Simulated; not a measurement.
# CSO: the cost of one run

Program: an electronic-structure code. Level of theory: DFT PBEsol, scalar-relativistic, plane waves, PAW. These are calculated values, not measurements.

3 further runs of the same task are left out: 3 set aside as unsound or not needed. Runs told in other sessions of the task aren't counted.

## (1) The system as given

It takes space group R3m (No. 160, trigonal). Conventional cell: a = 6.499 Å, b = 6.499 Å, c = 5.983 Å, α = 90.00°, β = 90.00°, γ = 120.00°. C (site symmetry 3m) is surrounded by 1 O at 1.17 Å and 1 S at 1.56 Å. Around S (site symmetry 3m) lie 1 C at 1.56 Å. O (site symmetry 3m) is surrounded by 1 C at 1.17 Å.

As a file:

```
CELL_PARAMETERS angstrom
3.24974 1.87624 1.99424
-3.24974 1.87624 1.99424
0.00000 -3.75247 1.99424
ATOMIC_POSITIONS crystal
C 0.79883 0.79883 0.79883
S 0.53760 0.53760 0.53760
O 0.99377 0.99377 0.99377
```

It goes back to an entry of the Materials Project, which need not be the stable form.

This cell was relaxed beforehand with the same method: volume 24.32 Å³/atom, gap on the mesh 4.86 eV.

## (2) The cell under 5 GPa

At a set pressure the run lowers the enthalpy E + PV, so the energy alone may rise along the way.

File input.yaml:

```yaml
crystal:
  lattice:
    - [3.2497365117, 1.8762362498, 1.9942436598]
    - [-3.2497365117, 1.8762362498, 1.9942436598]
    - [0.0, -3.7524724996, 1.9942436598]
  atoms:
    - { symbol: C, position: [0.7988311834, 0.7988311834, 0.7988311834] }
    - { symbol: S, position: [0.5376002386, 0.5376002386, 0.5376002386] }
    - { symbol: O, position: [0.993768578, 0.993768578, 0.993768578] }
basis:
  ecutwfc: 420
kpoints:
  mp_grid: { grid: [6, 6, 6] }
hamiltonian:
  xc: pbesol
scf:
  occupations: { method: fixed }
output:
  forces: true
  stress: true
  eigenvalues: true
relax:
  adjacent_minimum: "off"
  f_tol: 0.001
  max_steps: 60
  cell: { stress_tol: 0.02, p_target: 5.0 }
```

Started as:

```console
> dft run input.yaml --threads 4 --pin off --max-ram 10240MiB --backend cpu --events-out ev --progress --plain --runs-dir out
```

Q: Estimate wall time and peak memory on 4 threads of Arm Neoverse N1, shared host.

About 24 s, with a peak of 0.37 GiB.
